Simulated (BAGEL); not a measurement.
# C2BCl2 (SMILES [C]#CB(Cl)Cl) at ROHF/cc-pVDZ (density fitting with qzvpp-jkfit)

What is the vertical doublet–quartet gap of C2BCl2 at ROHF/cc-pVDZ (density fitting with qzvpp-jkfit)? 

The results are computed with BAGEL 1.2.2.

4 further runs of the same task are left out: 3 that didn't finish, 1 set aside as unsound or not needed.

### Step 1. The system as given

C2BCl2: 5 atoms, total charge 0, spin state doublet. SMILES: `[C]#CB(Cl)Cl`. Geometry: relaxed at GFN2-xTB.

Bond lengths: C1–C2 1.204 Å, C2–B3 1.518 Å, B3–Cl4 1.710 Å, B3–Cl5 1.709 Å. Angles: C1–C2–B3 178.9°, C2–B3–Cl4 118.8°, C2–B3–Cl5 118.9°, Cl4–B3–Cl5 122.3°.

### Step 2. The energy at ROHF/cc-pVDZ (density fitting with qzvpp-jkfit)

input.json

```json
{ "bagel": [

{
  "title": "molecule",
  "basis": "cc-pvdz.json",
  "df_basis": "qzvpp-jkfit",
  "angstrom": true,
  "geometry": [
    { "atom": "C", "xyz": [    1.022170,   -1.430340,    1.328810 ] },
    { "atom": "C", "xyz": [    0.457370,   -0.658170,    0.598230 ] },
    { "atom": "B", "xyz": [   -0.240250,    0.336430,   -0.311510 ] },
    { "atom": "Cl", "xyz": [   -1.635060,   -0.164590,   -1.164990 ] },
    { "atom": "Cl", "xyz": [    0.395780,    1.916670,   -0.450540 ] }
  ]
},
{
  "title": "rohf",
  "charge": 0,
  "nopen": 1
},
{
  "title": "print",
  "file": "orbitals.molden",
  "orbitals": true
}

]}
```

The basis set cc-pVDZ is read from a file made from the Basis Set Exchange's data (not shown).

On the command line:

```
$ BAGEL_NUM_THREADS=1 BAGEL input.json > input.out
```

Standard output:

```text
* using 1 threads per process

  ===============================================================
  ===============================================================

  *** Geometry ***

  { "atom" : "C", "xyz" : [      1.931621,     -2.702951,      2.511087 ] },
  { "atom" : "C", "xyz" : [      0.864304,     -1.243761,      1.130491 ] },
  { "atom" : "B", "xyz" : [     -0.454007,      0.635761,     -0.588669 ] },
  { "atom" : "Cl", "xyz" : [     -3.089816,     -0.311030,     -2.201512 ] },
  { "atom" : "Cl", "xyz" : [      0.747916,      3.621981,     -0.851397 ] },

  Number of auxiliary basis functions:      481

  Since a DF basis is specified, we compute 2- and 3-index integrals:
    o Being stored without compression. Storage requirement is 0.023 GB

  Number of basis functions:       78
  Number of electrons      :       51

    * METHOD: MOLECULE                             0.19

  *** Open-shell HF ***

  === Nuclear Repulsion ===
   202.6734815190

      * DIIS with orbital gradients will be used.

  === ROHF iteration (cc-pvdz.json) ===
      0      -1019.24591488          0.01835527           0.12
      1      -1019.33304772          0.00924853           0.13
      2      -1019.35258677          0.00722128           0.13
      3      -1019.36086343          0.00236060           0.12
      4      -1019.36346079          0.00113355           0.17
      5      -1019.36406711          0.00043815           0.13
      6      -1019.36417253          0.00009167           0.14
      7      -1019.36418814          0.00003118           0.14
      8      -1019.36419211          0.00002346           0.13
      9      -1019.36419281          0.00001891           0.13
     10      -1019.36419347          0.00001457           0.13
     11      -1019.36419379          0.00001192           0.12
     12      -1019.36419432          0.00000838           0.12
     13      -1019.36419443          0.00000423           0.11
     14      -1019.36419462          0.00000195           0.11
     15      -1019.36419468          0.00000118           0.11
     16      -1019.36419469          0.00000081           0.11
     17      -1019.36419468          0.00000069           0.11
     18      -1019.36419467          0.00000058           0.11
     19      -1019.36419467          0.00000036           0.11
     20      -1019.36419468          0.00000022           0.11
     21      -1019.36419468          0.00000013           0.11
     22      -1019.36419468          0.00000007           0.11
     23      -1019.36419468          0.00000004           0.11
     24      -1019.36419468          0.00000002           0.11
     25      -1019.36419468          0.00000002           0.11
     26      -1019.36419468          0.00000001           0.11
    * SCF iteration converged.

    * S^2 (ROHF) is 0.7500

    * Permanent dipole moment:
           (   -0.128890,     0.178189,    -0.168087) a.u.

    * METHOD: ROHF                                 3.41

    * METHOD: PRINT                                0.01

  ===============================================================
```

Wall time 3.9 s (1 thread of Arm Neoverse V2, shared host); peak memory 0.11 GiB.

### Step 3. The quartet at the same level

hf.json

```json
{ "bagel" : [

{
  "title" : "molecule",
  "basis" : "cc-pvdz.json",
  "df_basis" : "qzvpp-jkfit",
  "angstrom" : true,
  "geometry" : [
    { "atom" : "C", "xyz" : [    1.022170,   -1.430340,    1.328810 ] },
    { "atom" : "C", "xyz" : [    0.457370,   -0.658170,    0.598230 ] },
    { "atom" : "B", "xyz" : [   -0.240250,    0.336430,   -0.311510 ] },
    { "atom" : "Cl", "xyz" : [   -1.635060,   -0.164590,   -1.164990 ] },
    { "atom" : "Cl", "xyz" : [    0.395780,    1.916670,   -0.450540 ] }
  ]
},
{
  "title" : "rohf",
  "nopen" : 3
},
{
  "title" : "print",
  "file" : "orbitals.molden",
  "orbitals" : true
}

]}
```

The basis set cc-pVDZ is read from a file made from the Basis Set Exchange's data (not shown).

On the command line:

```
$ BAGEL_NUM_THREADS=1 BAGEL hf.json > hf.out
```

Standard output:

```text
* using 1 threads per process

  ===============================================================
  ===============================================================

  *** Geometry ***

  { "atom" : "C", "xyz" : [      1.931621,     -2.702951,      2.511087 ] },
  { "atom" : "C", "xyz" : [      0.864304,     -1.243761,      1.130491 ] },
  { "atom" : "B", "xyz" : [     -0.454007,      0.635761,     -0.588669 ] },
  { "atom" : "Cl", "xyz" : [     -3.089816,     -0.311030,     -2.201512 ] },
  { "atom" : "Cl", "xyz" : [      0.747916,      3.621981,     -0.851397 ] },

  Number of auxiliary basis functions:      481

  Since a DF basis is specified, we compute 2- and 3-index integrals:
    o Being stored without compression. Storage requirement is 0.023 GB

  Number of basis functions:       78
  Number of electrons      :       51

    * METHOD: MOLECULE                             0.19

  *** Open-shell HF ***

  === Nuclear Repulsion ===
   202.6734815190

      * DIIS with orbital gradients will be used.

  === ROHF iteration (cc-pvdz.json) ===
      0      -1019.09972839          0.01535971           0.12
      1      -1019.18390371          0.00851579           0.12
      2      -1019.21091141          0.00544115           0.12
      3      -1019.22171995          0.00288358           0.12
      4      -1019.22807480          0.00164333           0.17
      5      -1019.22950405          0.00104083           0.13
      6      -1019.23038363          0.00056743           0.11
      7      -1019.23096416          0.00039523           0.11
      8      -1019.23123110          0.00019017           0.11
      9      -1019.23147215          0.00005933           0.11
     10      -1019.23164203          0.00002868           0.11
     11      -1019.23168604          0.00001519           0.12
     12      -1019.23168677          0.00000408           0.12
     13      -1019.23169494          0.00000282           0.13
     14      -1019.23169432          0.00000116           0.12
     15      -1019.23169601          0.00000075           0.11
     16      -1019.23169609          0.00000044           0.12
     17      -1019.23169659          0.00000035           0.11
     18      -1019.23169653          0.00000034           0.11
     19      -1019.23169656          0.00000034           0.12
     20      -1019.23169652          0.00000033           0.12
     21      -1019.23169652          0.00000034           0.12
     22      -1019.23169656          0.00000032           0.11
     23      -1019.23169650          0.00000030           0.11
     24      -1019.23169652          0.00000028           0.11
     25      -1019.23169645          0.00000032           0.11
     26      -1019.23169650          0.00000013           0.11
     27      -1019.23169654          0.00000011           0.11
     28      -1019.23169654          0.00000003           0.11
     29      -1019.23169653          0.00000002           0.11
     30      -1019.23169652          0.00000001           0.11
     31      -1019.23169653          0.00000001           0.12
    * SCF iteration converged.

    * S^2 (ROHF) is 3.7500

    * Permanent dipole moment:
           (   -0.535610,     0.750377,    -0.697865) a.u.

    * METHOD: ROHF                                 3.93

    * METHOD: PRINT                                0.01

  ===============================================================
```

Wall time 4.5 s (1 thread of Arm Neoverse V2, shared host); peak memory 0.11 GiB.

### Step 4. What came out

Level: ROHF/cc-pVDZ (density fitting with qzvpp-jkfit).

| quantity | value |
| --- | --- |
| doublet: total energy | -1019.36419 Eh |
| doublet: dipole moment | 0.70 D |
| doublet: ⟨S²⟩ | 0.750 |
| quartet: total energy | -1019.23170 Eh |
| quartet: dipole moment | 2.94 D |
| quartet: ⟨S²⟩ | 3.750 |
| vertical energy of the quartet above the doublet | 3.605 eV |

In words: At this shape the quartet lies 3.61 eV (83 kcal/mol) above the doublet.
